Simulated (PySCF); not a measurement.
# O2Th (Th(O)2): the cost of one run

Method: PBE0, Th Stuttgart RSC 1997 with ECP60, O def2-SVP; scalar-relativistic core potentials, no spin–orbit coupling; program: PySCF 2.14.0.

## (1) Starting geometry

3 atoms, charge 0, spin multiplicity 1.

Bond lengths: Th1–O2 1.825 Å, Th1–O3 1.825 Å. Angles: O2–Th1–O3 180.0°.

Geometry (Å):

```mol
O2Th
  3D, bonds by distance, orders not assigned

  3  2  0  0  0  0  0  0  0  0999 V2000
    0.0000    0.0000    0.0000 Th  0  0
    0.0000    0.0000    1.8248 O   0  0
    0.0000    0.0000   -1.8248 O   0  0
  1  2  8  0
  1  3  8  0
M  END
```

Formal oxidation states: Th +4.

## (2) SCF at the start, singlet

run.py (the lines that set the calculation) reads:

```python
mol = gto.M(atom='''
Th     0.00000     0.00000     0.00000
O      0.00000     0.00000     1.82480
O      0.00000     0.00000    -1.82480''',
    basis={'Th': 'Stuttgart RSC 1997', 'O': 'def2-SVP'},
    ecp={'Th': 'Stuttgart RSC 1997'},
    charge=0, spin=0)
mf = dft.RKS(mol, xc='PBE0')
mf.grids.atom_grid = (50, 194)  # f atoms: unpruned, at least (60, 302)
mf = mf.density_fit()  # fitting sets: Th AutoAux, O def2-universal-JKFIT
mf.conv_tol = 1e-08; mf.max_cycle = 55
mf.kernel(dm0)  # dm0: free metal ions and neutral atoms
```

Run with:

```bash
$ OMP_NUM_THREADS=2 python run.py
```

Q: Estimate wall time and peak memory on 2 threads of Intel Xeon Platinum 8375C at 2.90GHz (Ice Lake), shared host.

About 7.2 s, with a peak of 0.46 GiB.
